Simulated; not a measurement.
# SmSb: from a guess to a relaxed structure

Aim: relax a trial structure of SmSb and see where it ends.

Computed with an electronic-structure code (DFT PBE, scalar-relativistic, plane waves, PAW; 4f electrons in the core of a trivalent norm-conserving potential, unless a step's input says otherwise).

## (1) The starting structure

It takes space group P4/mmm (No. 123, tetragonal). The conventional cell has a = 3.795 Å, b = 3.795 Å, c = 4.379 Å, α = 90.00°, β = 90.00°, γ = 90.00°. Around Sm (site symmetry 4/mmm) lie 8 Sb at 3.46 Å and 4 Sm at 3.80 Å. Around Sb (site symmetry 4/mmm) lie 8 Sm at 3.46 Å and 4 Sb at 3.80 Å.

Structure file:

```cif
data_structure
_symmetry_space_group_name_H-M 'P 1'
_symmetry_Int_Tables_number 1
_cell_length_a 3.7951
_cell_length_b 3.7951
_cell_length_c 4.3786
_cell_angle_alpha 90.000
_cell_angle_beta 90.000
_cell_angle_gamma 90.000
_cell_volume 63.06
loop_
_atom_site_label
_atom_site_type_symbol
_atom_site_fract_x
_atom_site_fract_y
_atom_site_fract_z
_atom_site_occupancy
Sm1 Sm 0.50000 0.50000 0.50000 1
Sb1 Sb 0.00000 0.00000 0.00000 1
```

A structure generator made this guess: species swapped into a database cell of YbGa (P4/mmm, No. 123), with Sm on the Yb sites and Sb on the Ga sites. Its size is a rough estimate.

## (2) The guess as it stands, on a coarse mesh

Contents of input.yaml:

```yaml
crystal:
  lattice:
    - [3.79513801, 0.0, 0.0]
    - [0.0, 3.79513801, 0.0]
    - [0.0, 0.0, 4.37857808]
  atoms:
    - { symbol: Sm, position: [0.5, 0.5, 0.5] }
    - { symbol: Sb, position: [0.0, 0.0, 0.0] }
basis:
  ecutwfc: 690
kpoints:
  mp_grid: { grid: [4, 4, 4] }
hamiltonian:
  xc: pbe
  pseudopotentials:
    kind: paw
    paw: { Sm: "pseudopotentials/pbe/nc/lanthanide_3plus/Sm.nc.paw" }
scf:
  occupations: { method: gaussian, width: 0.1 }
  lower_state_search: "off"
output:
  forces: true
  stress: true
  eigenvalues: true
```

Launch:

```bash
dft run input.yaml --threads 1 --pin off --max-ram 2560MiB --backend cpu --events-out ev --progress --plain --runs-dir out
```

Output, cut to the lines that bear on the results:

```text
Warning: RAYON_NUM_THREADS=1 ignored (pool sized by the plan → 1); use --threads N
Sm: read from a norm-conserving record beside PAW files; such a site has no one-centre terms, and under a hybrid no exact exchange with its core (scaled_semilocal), whatever hamiltonian.pseudopotentials.frozen_core_exchange says
[...]
Pseudopotentials: kind: paw
Pseudopotential: Sm, nc, valence charge 11, recommended cutoff 680.284656 eV (normal), <dir>
Pseudopotential: Sb, paw, valence charge 15, recommended cutoff 420 eV (normal), Sb.paw
Functional definition: PBE
[...]
Crystal: 2 atoms, lattice volume = 63.065 Å³
Basis set: ecut = 690 eV, 2631 PW (Γ), exchange–correlation on 72×72×80 points (8 copies of the dense FFT grid, shifted against one another)
[...]
SCF converged after 8 iterations
Free energy (F): -7576.329808 eV
[...]
E sigma→0 (E₀):  -7576.323035 eV
Entropy (-TS):   -0.013547 eV (-6.773 meV/atom)
Fermi energy:    10.688952 eV
[...]
--- Forces (eV/Å), atoms counted from 1 ---
  atom   1  Sm     0.00000000     0.00000000     0.00000000
  atom   2  Sb     0.00000000    -0.00000000     0.00000000
[...]
--- Stress (GPa, compression-positive) ---
       -6.283451       0.000000       0.000000
        0.000000      -6.283451       0.000000
        0.000000       0.000000      -6.091366
  P = ⅓ Tr σ = -6.2194 GPa (-62.194 kbar)
--- Band table (eV; the first three rows and the last of 18) ---
  k-point 0: bands = ["-31.1502", "-18.1407", "-18.1347", "-18.0916", "-18.0916", "-18.0728", "-10.5224", "-10.3538", "-10.3538", "0.3427", "9.6258", "9.6297", "9.9588", "11.3138", "11.3138", "13.0654", "13.3677"]
[...]
```

Wall time 3.4 s (1 thread of Arm Neoverse V1, shared host); peak memory 0.31 GiB.

Read-out: pressure -6.2 GPa, largest force 0.00 eV/Å, gap on this mesh none (metal). A guess like this is first relaxed loosely on the coarse mesh.

## (3) A loose first relaxation

Changes to input.yaml since step 2:

```diff
@@ -24 +24,6 @@
   eigenvalues: true
+relax:
+  adjacent_minimum: "off"
+  f_tol: 0.04
+  max_steps: 70
+  cell: { stress_tol: 0.4 }
```

Launch:

```bash
dft run input.yaml --threads 1 --pin off --max-ram 2560MiB --backend cpu --events-out ev --progress --plain --runs-dir out
```

Output:

```text
Warning: RAYON_NUM_THREADS=1 ignored (pool sized by the plan → 1); use --threads N
Sm: read from a norm-conserving record beside PAW files; such a site has no one-centre terms, and under a hybrid no exact exchange with its core (scaled_semilocal), whatever hamiltonian.pseudopotentials.frozen_core_exchange says
Engine: dft, aarch64-unknown-linux-gnu
Pseudopotentials: kind: paw
Pseudopotential: Sm, nc, valence charge 11, recommended cutoff 680.284656 eV (normal), <dir>
Pseudopotential: Sb, paw, valence charge 15, recommended cutoff 420 eV (normal), Sb.paw
Functional definition: PBE
  parameter kappa = 0.804
  parameter beta = 0.06672455060314922
  exchange = pbe_x(kappa = kappa, mu = beta*pi^2/3)
  correlation = pbe_c(beta = beta)
Crystal: 2 atoms, lattice volume = 63.065 Å³
Basis set: ecut = 690 eV, 2631 PW (Γ), exchange–correlation on 72×72×80 points (8 copies of the dense FFT grid, shifted against one another)
Bands: 17, of which v1, the nominal top of the filled ones, is band 13 counted from 1 (12 counted from 0)
Symmetry: 16 space group operations
Space group: P4/mmm (ITA 123), of the structure as read, at distance tolerance 4.0e-5 Å
k-points: 18 of 64
Non-local potential: Sm, projectors of the file, l = 0: 2, l = 1: 2, l = 2: 2, l = 3: 1
Non-local potential: Sb, projectors of the file, l = 0: 2, l = 1: 2, l = 2: 2, l = 3: 2
PAW form: soft (Blöchl's): semilocal exchange-correlation on the pseudo side does not see the compensation charge
PAW one-centre angular grid: Sb, 590 points (default); XC on 64 Gauss nodes
Initial density: superposition of atomic densities (chi_scale 0.1, normalization cell, long waves kept (reshape's long-wave potential 0.00 eV rms))
Initial wavefunctions: pseudopotential atomic-orbital guess
Functional: x = pbe(κ = 0.804, μ = 0.2195149727645171), c = pbe(β = 0.06672455060314922)
SCF iter   1: F=—  HF=-7576.999562 eV  |F-HF|=—  |Δ(HF+E_count)|=         —  Δρ=3.45e-2  dr2=2.01e0  ethr=3.10e-3  ⟨swp⟩=6.0  Hψ=1620  notcnv=0
preconditioner: auto → Resta (q_TF=auto, 2.354 Å⁻¹)  ε∞=7.1  [insulator: Δε(μ)=0.189 eV  Ē_g=5.354 eV  σ=0.100 eV  W_gap=0.52  n_scr=18 (ndim 8)  ℏωp=13.2 eV  f_vac=0.000  D(μ)=0.45/eV (n_scr^D=0)  ε∞_Penn≈7.1]
SCF iter   2: F=—  HF=-7576.429385 eV  |F-HF|=—  |Δ(HF+E_count)|=   5.70e-1  Δρ=1.52e-2  dr2=3.64e-1  ethr=3.10e-3  ⟨swp⟩=3.7  Hψ=762  notcnv=0
SCF iter   3: F=—  HF=-7576.330954 eV  |F-HF|=—  |Δ(HF+E_count)|=   9.84e-2  Δρ=3.78e-3  dr2=1.12e-2  ethr=1.40e-3  ⟨swp⟩=2.8  Hψ=466  notcnv=0
SCF iter   4: F=—  HF=-7576.329814 eV  |F-HF|=—  |Δ(HF+E_count)|=   1.14e-3  Δρ=1.44e-3  dr2=1.30e-3  ethr=4.29e-5  ⟨swp⟩=1.8  Hψ=476  notcnv=0
SCF iter   5: F=—  HF=-7576.329804 eV  |F-HF|=—  |Δ(HF+E_count)|=   1.00e-5  Δρ=2.72e-4  dr2=5.69e-5  ethr=5.02e-6  ⟨swp⟩=2.7  Hψ=537  notcnv=0
SCF iter   6: F=—  HF=-7576.329809 eV  |F-HF|=—  |Δ(HF+E_count)|=   4.91e-6  Δρ=6.92e-5  dr2=6.49e-6  ethr=2.19e-7  ⟨swp⟩=2.3  Hψ=424  notcnv=0
SCF iter   7: F=—  HF=-7576.329808 eV  |F-HF|=—  |Δ(HF+E_count)|=   1.15e-6  Δρ=1.61e-5  dr2=1.10e-7  ethr=2.50e-8  ⟨swp⟩=2.2  Hψ=407  notcnv=0
SCF iter   8: F=-7576.329808 eV  HF=-7576.329808 eV  |F-HF|=1.55e-9  |Δ(HF+E_count)|=   1.20e-8  Δρ=1.85e-6  dr2=2.92e-9  ethr=3.85e-10  ⟨swp⟩=6.5  Hψ=1469  notcnv=0
the search or the solves at the SCF's close seem to have found levels that the self-consistency loop had missed (the run counts 1). By its estimate they hold under 1e-12 electrons; where the run keeps them, the occupations were computed again with them
SCF 1 converged in 8 iterations: F = -7576.329808 eV  dr2 = 2.92e-9
relax step   1: F+E_penalty+E_count = -7576.32980795 eV  Δ(F+E_penalty+E_count) = +0.000e0 eV  max|allowed force component| = 4.930e-32 eV/Å  Δτ_max = 0.0000 Å  P = -6.219 GPa  Ω = 63.065 Å³  (8 SCF iters, dr2 threshold 1.00e-7 eV, accepted)
Crystal: 2 atoms, lattice volume = 54.660 Å³
Basis set: ecut = 690 eV, 2241 PW (Γ), exchange–correlation on 72×72×80 points (8 copies of the dense FFT grid, shifted against one another)
Initial density: handed on by an earlier stage of this run
Initial wavefunctions: those handed on with the density
iter 1 solved again at ethr=4.24e-4 eV; its pass at ethr=3.10e-3 eV (dr2=1.10e-1 eV) is discarded
SCF iter   1: F=—  HF=-7576.524244 eV  |F-HF|=—  |Δ(HF+E_count)|=         —  Δρ=8.12e-3  dr2=1.11e-1  ethr=4.24e-4  ⟨swp⟩=1.1  Hψ=2174  notcnv=0
preconditioner: auto → none  [insulator: Δε(μ)=0.223 eV  Ē_g=6.386 eV  σ=0.100 eV  W_gap=0.86  n_scr=14 (ndim 8)  ℏωp=14.2 eV  f_vac=0.000  D(μ)=0.99/eV (n_scr^D=6)  ε∞_Penn≈5.9]
SCF iter   2: F=—  HF=-7576.498583 eV  |F-HF|=—  |Δ(HF+E_count)|=   2.57e-2  Δρ=4.67e-3  dr2=3.20e-2  ethr=4.24e-4  ⟨swp⟩=3.3  Hψ=567  notcnv=0
SCF iter   3: F=—  HF=-7576.490487 eV  |F-HF|=—  |Δ(HF+E_count)|=   8.10e-3  Δρ=1.21e-3  dr2=5.66e-4  ethr=1.23e-4  ⟨swp⟩=1.9  Hψ=457  notcnv=0
SCF iter   4: F=—  HF=-7576.490548 eV  |F-HF|=—  |Δ(HF+E_count)|=   6.09e-5  Δρ=4.10e-4  dr2=2.13e-4  ethr=2.18e-6  ⟨swp⟩=2.4  Hψ=534  notcnv=0
SCF iter   5: F=—  HF=-7576.490511 eV  |F-HF|=—  |Δ(HF+E_count)|=   3.69e-5  Δρ=2.10e-4  dr2=5.62e-5  ethr=8.20e-7  ⟨swp⟩=1.2  Hψ=310  notcnv=0
SCF iter   6: F=—  HF=-7576.490498 eV  |F-HF|=—  |Δ(HF+E_count)|=   1.27e-5  Δρ=1.74e-5  dr2=2.29e-7  ethr=2.16e-7  ⟨swp⟩=2.0  Hψ=370  notcnv=0
SCF iter   7: F=-7576.490498 eV  HF=-7576.490498 eV  |F-HF|=9.60e-9  |Δ(HF+E_count)|=   6.75e-8  Δρ=5.22e-6  dr2=1.46e-8  ethr=7.69e-10  ⟨swp⟩=7.2  Hψ=1501  notcnv=0
SCF 2 converged in 7 iterations: F = -7576.490498 eV  dr2 = 1.46e-8
relax step   2: F+E_penalty+E_count = -7576.49049801 eV  Δ(F+E_penalty+E_count) = -1.607e-1 eV  max|allowed force component| = 1.331e-29 eV/Å  Δτ_max = 0.0000 Å  P = +1.022 GPa  Ω = 54.660 Å³  energy of the carried Pulay correction = +7.318e-5 eV  (7 SCF iters, dr2 threshold 2.00e-7 eV, accepted)
Crystal: 2 atoms, lattice volume = 55.334 Å³
Basis set: ecut = 690 eV, 2259 PW (Γ), exchange–correlation on 72×72×80 points (8 copies of the dense FFT grid, shifted against one another)
iter 1 solved again at ethr=2.88e-5 eV; its pass at ethr=3.10e-3 eV (dr2=7.50e-3 eV) is discarded
SCF iter   1: F=—  HF=-7576.511019 eV  |F-HF|=—  |Δ(HF+E_count)|=         —  Δρ=2.96e-3  dr2=7.76e-3  ethr=2.88e-5  ⟨swp⟩=2.4  Hψ=2181  notcnv=0
preconditioner: auto → none  [insulator: Δε(μ)=0.165 eV  Ē_g=6.477 eV  σ=0.100 eV  W_gap=0.55  n_scr=14 (ndim 8)  ℏωp=14.1 eV  f_vac=0.000  D(μ)=0.79/eV (n_scr^D=2)  ε∞_Penn≈5.8]
SCF iter   2: F=—  HF=-7576.509378 eV  |F-HF|=—  |Δ(HF+E_count)|=   1.64e-3  Δρ=1.13e-3  dr2=8.30e-4  ethr=2.88e-5  ⟨swp⟩=2.0  Hψ=377  notcnv=0
SCF iter   3: F=—  HF=-7576.509279 eV  |F-HF|=—  |Δ(HF+E_count)|=   9.89e-5  Δρ=6.42e-4  dr2=1.99e-4  ethr=3.19e-6  ⟨swp⟩=2.6  Hψ=487  notcnv=0
SCF iter   4: F=—  HF=-7576.509289 eV  |F-HF|=—  |Δ(HF+E_count)|=   1.08e-5  Δρ=1.30e-4  dr2=6.58e-6  ethr=7.64e-7  ⟨swp⟩=2.1  Hψ=364  notcnv=0
SCF iter   5: F=-7576.509291 eV  HF=-7576.509291 eV  |F-HF|=2.39e-8  |Δ(HF+E_count)|=   1.94e-6  Δρ=1.54e-5  dr2=7.43e-8  ethr=7.69e-10  ⟨swp⟩=6.1  Hψ=1727  notcnv=0
SCF 3 converged in 5 iterations: F = -7576.509291 eV  dr2 = 7.43e-8
relax step   3: F+E_penalty+E_count = -7576.50929143 eV  Δ(F+E_penalty+E_count) = -1.879e-2 eV  max|allowed force component| = 4.832e-30 eV/Å  Δτ_max = 0.0000 Å  P = -0.212 GPa  Ω = 55.334 Å³  energy of the carried Pulay correction = +6.729e-5 eV  (5 SCF iters, dr2 threshold 2.00e-7 eV, accepted)
Crystal: 2 atoms, lattice volume = 54.495 Å³
Basis set: ecut = 690 eV, 2307 PW (Γ), exchange–correlation on 72×72×80 points (8 copies of the dense FFT grid, shifted against one another)
iter 1 solved again at ethr=2.77e-5 eV; its pass at ethr=3.10e-3 eV (dr2=7.20e-3 eV) is discarded
SCF iter   1: F=—  HF=-7576.486968 eV  |F-HF|=—  |Δ(HF+E_count)|=         —  Δρ=3.02e-3  dr2=7.28e-3  ethr=2.77e-5  ⟨swp⟩=2.6  Hψ=2275  notcnv=0
preconditioner: auto → Kerker (q_TF=auto, 2.412 Å⁻¹)  [metal: Δε(μ)=0.073 eV  Ē_g=6.491 eV  σ=0.100 eV  W_gap=0.38  n_scr=14 (ndim 8)  ℏωp=14.2 eV  f_vac=0.000  D(μ)=0.53/eV (n_scr^D=0)]
SCF iter   2: F=—  HF=-7576.485979 eV  |F-HF|=—  |Δ(HF+E_count)|=   9.89e-4  Δρ=1.94e-3  dr2=3.52e-3  ethr=2.77e-5  ⟨swp⟩=1.0  Hψ=306  notcnv=0
SCF iter   3: F=—  HF=-7576.484951 eV  |F-HF|=—  |Δ(HF+E_count)|=   1.03e-3  Δρ=2.97e-4  dr2=5.52e-5  ethr=1.35e-5  ⟨swp⟩=2.1  Hψ=395  notcnv=0
SCF iter   4: F=—  HF=-7576.484961 eV  |F-HF|=—  |Δ(HF+E_count)|=   1.04e-5  Δρ=7.16e-5  dr2=4.47e-6  ethr=2.12e-7  ⟨swp⟩=2.3  Hψ=474  notcnv=0
SCF iter   5: F=—  HF=-7576.484960 eV  |F-HF|=—  |Δ(HF+E_count)|=   8.49e-7  Δρ=2.42e-5  dr2=3.74e-7  ethr=1.72e-8  ⟨swp⟩=2.4  Hψ=524  notcnv=0
SCF iter   6: F=-7576.484960 eV  HF=-7576.484960 eV  |F-HF|=5.03e-9  |Δ(HF+E_count)|=   7.69e-8  Δρ=8.80e-6  dr2=4.46e-8  ethr=7.69e-10  ⟨swp⟩=6.9  Hψ=1516  notcnv=0
SCF 4 converged in 6 iterations: F = -7576.484960 eV  dr2 = 4.46e-8
relax step   4: F+E_penalty+E_count = -7576.48496009 eV  Δ(F+E_penalty+E_count) = +2.433e-2 eV  max|allowed force component| = 4.930e-32 eV/Å  Δτ_max = 0.0000 Å  P = +0.535 GPa  Ω = 54.495 Å³  energy of the carried Pulay correction = +7.594e-5 eV  (6 SCF iters, dr2 threshold 2.00e-7 eV, rejected (line search))
Crystal: 2 atoms, lattice volume = 55.136 Å³
Basis set: ecut = 690 eV, 2267 PW (Γ), exchange–correlation on 72×72×80 points (8 copies of the dense FFT grid, shifted against one another)
iter 1 solved again at ethr=1.26e-5 eV; its pass at ethr=3.10e-3 eV (dr2=3.28e-3 eV) is discarded
SCF iter   1: F=—  HF=-7576.515555 eV  |F-HF|=—  |Δ(HF+E_count)|=         —  Δρ=2.17e-3  dr2=3.62e-3  ethr=1.26e-5  ⟨swp⟩=3.2  Hψ=2325  notcnv=0
preconditioner: auto → none  [insulator: Δε(μ)=0.302 eV  Ē_g=6.510 eV  σ=0.100 eV  W_gap=0.83  n_scr=14 (ndim 8)  ℏωp=14.1 eV  f_vac=0.000  D(μ)=0.67/eV (n_scr^D=2)  ε∞_Penn≈5.7]
SCF iter   2: F=—  HF=-7576.514467 eV  |F-HF|=—  |Δ(HF+E_count)|=   1.09e-3  Δρ=8.31e-4  dr2=2.53e-4  ethr=1.26e-5  ⟨swp⟩=2.0  Hψ=382  notcnv=0
SCF iter   3: F=—  HF=-7576.514503 eV  |F-HF|=—  |Δ(HF+E_count)|=   3.56e-5  Δρ=2.93e-4  dr2=3.09e-5  ethr=9.72e-7  ⟨swp⟩=2.2  Hψ=436  notcnv=0
SCF iter   4: F=—  HF=-7576.514512 eV  |F-HF|=—  |Δ(HF+E_count)|=   9.12e-6  Δρ=9.61e-5  dr2=5.31e-6  ethr=1.19e-7  ⟨swp⟩=2.9  Hψ=540  notcnv=0
SCF iter   5: F=—  HF=-7576.514509 eV  |F-HF|=—  |Δ(HF+E_count)|=   2.89e-6  Δρ=7.55e-6  dr2=1.70e-8  ethr=2.04e-8  ⟨swp⟩=2.7  Hψ=501  notcnv=0
SCF iter   6: F=—  HF=-7576.514510 eV  |F-HF|=—  |Δ(HF+E_count)|=   4.60e-7  Δρ=2.22e-6  dr2=1.24e-9  ethr=4.92e-12  ⟨swp⟩=7.1  Hψ=1604  notcnv=0
SCF iter   7: F=-7576.514510 eV  HF=-7576.514510 eV  |F-HF|=1.09e-11  |Δ(HF+E_count)|=  9.93e-10  Δρ=2.05e-7  dr2=2.34e-11  ethr=4.78e-12  ⟨swp⟩=3.0  Hψ=1117  notcnv=0
SCF 5 converged in 7 iterations: F = -7576.514510 eV  dr2 = 2.34e-11
relax step   5: F+E_penalty+E_count = -7576.51450976 eV  Δ(F+E_penalty+E_count) = -5.218e-3 eV  max|allowed force component| = 1.726e-30 eV/Å  Δτ_max = 0.0000 Å  P = -0.075 GPa  Ω = 55.136 Å³  energy of the carried Pulay correction = +6.935e-5 eV  (7 SCF iters, accepted)
Basis set: ecut = 690 eV, 2267 PW (Γ), exchange–correlation on 64×64×80 points (8 copies of the dense FFT grid, shifted against one another)
Initial wavefunctions: pseudopotential atomic-orbital guess (no wavefunctions were taken with the density)
iter 1 solved again at ethr=1.42e-7 eV; its pass at ethr=3.10e-3 eV (dr2=3.69e-5 eV) is discarded
SCF iter   1: F=—  HF=-7576.514447 eV  |F-HF|=—  |Δ(HF+E_count)|=         —  Δρ=2.01e-5  dr2=1.41e-8  ethr=1.42e-7  ⟨swp⟩=4.3  Hψ=2648  notcnv=0
eigensolver tolerance schedule: the retry pair's looser diagonalisation over-reported the residual by 2614.30 of it (diagonalisation noise at 0.14 of the residual, at the tolerance the schedule requests for it); recorded, not acted on — ethr = c·dr2/N_el stays at c = 1.0e-1
preconditioner: auto → none  [insulator: Δε(μ)=0.320 eV  Ē_g=6.508 eV  σ=0.100 eV  W_gap=0.79  n_scr=14 (ndim 8)  ℏωp=14.1 eV  f_vac=0.000  D(μ)=0.67/eV (n_scr^D=2)  ε∞_Penn≈5.7]
SCF iter   2: F=—  HF=-7576.514449 eV  |F-HF|=—  |Δ(HF+E_count)|=   2.08e-6  Δρ=1.02e-5  dr2=4.08e-9  ethr=5.43e-11  ⟨swp⟩=3.3  Hψ=730  notcnv=0
SCF iter   3: F=—  HF=-7576.514449 eV  |F-HF|=—  |Δ(HF+E_count)|=   3.67e-8  Δρ=1.50e-6  dr2=1.44e-9  ethr=4.92e-12  ⟨swp⟩=7.7  Hψ=1522  notcnv=0
SCF iter   4: F=-7576.514449 eV  HF=-7576.514449 eV  |F-HF|=5.46e-11  |Δ(HF+E_count)|=  2.09e-11  Δρ=4.19e-7  dr2=2.09e-11  ethr=4.92e-12  ⟨swp⟩=4.9  Hψ=1006  notcnv=0
SCF 6 converged in 4 iterations: F = -7576.514449 eV  dr2 = 2.09e-11
relax step   6: F+E_penalty+E_count = -7576.51444947 eV  Δ(F+E_penalty+E_count) = +6.029e-5 eV  max|allowed force component| = 4.980e-30 eV/Å  Δτ_max = 0.0000 Å  P = -0.074 GPa  Ω = 55.136 Å³  stress off target by 8.22e-2 GPa  SCF on the basis re-selected at this cell (its energy is not comparable with the rows above)  (4 SCF iters)
basis re-selected at this cell: Δ(F+E_penalty+E_count) = +6.029e-5 eV, ΔP = +0.001 GPa vs the last step (what re-selecting the basis moved, of the pressure what is left beyond the Pulay correction that the steps carried, after the strain that the cell walked since its last selection, with what the two solves' SCF thresholds leave and, on support functions, any second-order correction that the steps lacked; it is no measure of the basis error at this ecutwfc). The dense FFT grid was sized anew with the basis: this SCF ran on 32×32×40 points, the steps before it on 36×36×40, so part of this shift can come from that change (see relax.cell in the input reference). This SCF's stress stands 8.22e-2 GPa from its target on what of the cell is left free (relax.cell.stress_tol is 4.00e-1 GPa) and its largest allowed force component is 4.98e-30 eV/Å (relax.f_tol is 4.00e-2 eV/Å): within both
SCF converged after 4 iterations
Free energy (F): -7576.514449 eV
Harris-Foulkes:  -7576.514449 eV  (|F-HF|=5.46e-11)
Internal energy: -7576.511117 eV  (E = F + TS)
E sigma→0 (E₀):  -7576.512783 eV
Entropy (-TS):   -0.003332 eV (-1.666 meV/atom)
Fermi energy:    12.713512 eV
--- Per-component energies (eV) ---
  E_band       = -203.702864
  E_kinetic    = 468.344494
  E_local      = -1906.791963  (includes V_loc(G=0)·N_el)
  E_nonlocal   = 395.729291
  E_hartree    = 810.123010
  E_xc         = -411.386314
  E_vxc        = -284.953287  (∫ρ·V_xc dr)
  E_paw        = -4576.378964  (= ΣΔE_a)
  E_vpaw       = -496.277473  (= ΣTr[D̂ρ^β])
  E_aug_tail   = -0.000000  (compensation charges beyond the density's cutoff)
  E_ewald      = -2356.150670
  E_smearing   = -0.003332  (= −TS)
  E_closure    = 0.000000  (closes the sum)
  Σ components = -7576.514449   (vs F -7576.514449, Δ=0.00e0)
--- Forces (eV/Å), atoms counted from 1 ---
  atom   1  Sm    -0.00000000     0.00000000     0.00000000
  atom   2  Sb    -0.00000000    -0.00000000     0.00000000
  max |Σ_I F_I| component: 8.97e-30 eV/Å
--- Stress (GPa, compression-positive) ---
       -0.070263       0.000000       0.000000
        0.000000      -0.070263       0.000000
        0.000000       0.000000      -0.082173
  P = ⅓ Tr σ = -0.0742 GPa (-0.742 kbar)
--- Band table (eV; the first three rows and the last of 18) ---
  k-point 0: bands = ["-28.8311", "-16.4035", "-16.3799", "-16.3302", "-16.3302", "-16.3108", "-8.3159", "-7.9730", "-7.9730", "1.5649", "11.1169", "11.1882", "11.6620", "13.7108", "13.7108", "15.6462", "15.6462"]
  k-point 1: bands = ["-28.8293", "-16.4034", "-16.3798", "-16.3313", "-16.3313", "-16.3086", "-8.3915", "-7.9655", "-7.9655", "2.0131", "8.6230", "11.8217", "12.7885", "12.7885", "13.2360", "16.9982", "17.2618"]
  k-point 2: bands = ["-28.8275", "-16.4033", "-16.3797", "-16.3324", "-16.3324", "-16.3063", "-8.4649", "-7.9580", "-7.9580", "2.5791", "7.2781", "12.0043", "12.2580", "12.2580", "14.7238", "17.0264", "17.6495"]
  k-point 17: bands = ["-28.7508", "-16.4065", "-16.3454", "-16.3454", "-16.3422", "-16.2845", "-8.4432", "-8.4432", "-8.2479", "4.8063", "8.2686", "8.2686", "8.6322", "15.4450", "16.4052", "16.5481", "16.5481"]
--- Relaxed structure (5 steps of the walk, 4 accepted, 1 SCFs on fresh bases) ---
  F+E_penalty+E_count = -7576.51444947 eV   max|allowed force component| = 4.980e-30 eV/Å   (the final SCF, on the basis selected at the relaxed cell)
  cell:  # Å, volume = 55.1355 Å³
    - [3.5648305922833656, -5.508836700655981e-34, 0.0]
    - [-5.508836700655981e-34, 3.5648305922833656, 0.0]
    - [0.0, 0.0, 4.338642940571194]
  atoms:
    - { symbol: Sm, position: [0.5, 0.5, 0.5] }
    - { symbol: Sb, position: [1.0149459330925549e-34, 1.2688372848247226e-35, 0.0] }
```

It took 17 s on 1 thread of Arm Neoverse V1, shared host; peak memory 0.33 GiB.

Step by step:

```csv
step,energy from step 1 (eV/cell),largest force component (eV/Å),pressure (GPa),volume (Å³)
1,0.0000,0.0000,-6.22,63.06
2,-0.1607,0.0000,1.02,54.66
3,-0.1795,0.0000,-0.21,55.33
4,-0.1552,0.0000,0.54,54.50
5,-0.1847,0.0000,-0.08,55.14
6,-0.1846,0.0000,-0.07,55.14
```

Step 1 is the start. Step 6 repeats the geometry before it on a plane-wave basis chosen anew for that cell, so its energy need not be comparable with the rows above. Step 4 was tried and not accepted.

|  | before | after | change |
| --- | --- | --- | --- |
| a (Å) | 3.795 | 3.565 | -6.1 % |
| b (Å) | 3.795 | 3.565 | -6.1 % |
| c (Å) | 4.379 | 4.339 | -0.9 % |
| volume (Å³/atom) | 31.53 | 27.57 | -12.6 % |
| shortest distance (Å) | 3.463 | 3.326 | -4.0 % |
| space group (0.01 Å) | P4/mmm | P4/mmm | same |

Forces and stress were held to the start's 16 operations: a distortion of lower symmetry was not tested.

(Continued in part 2 of 2.)
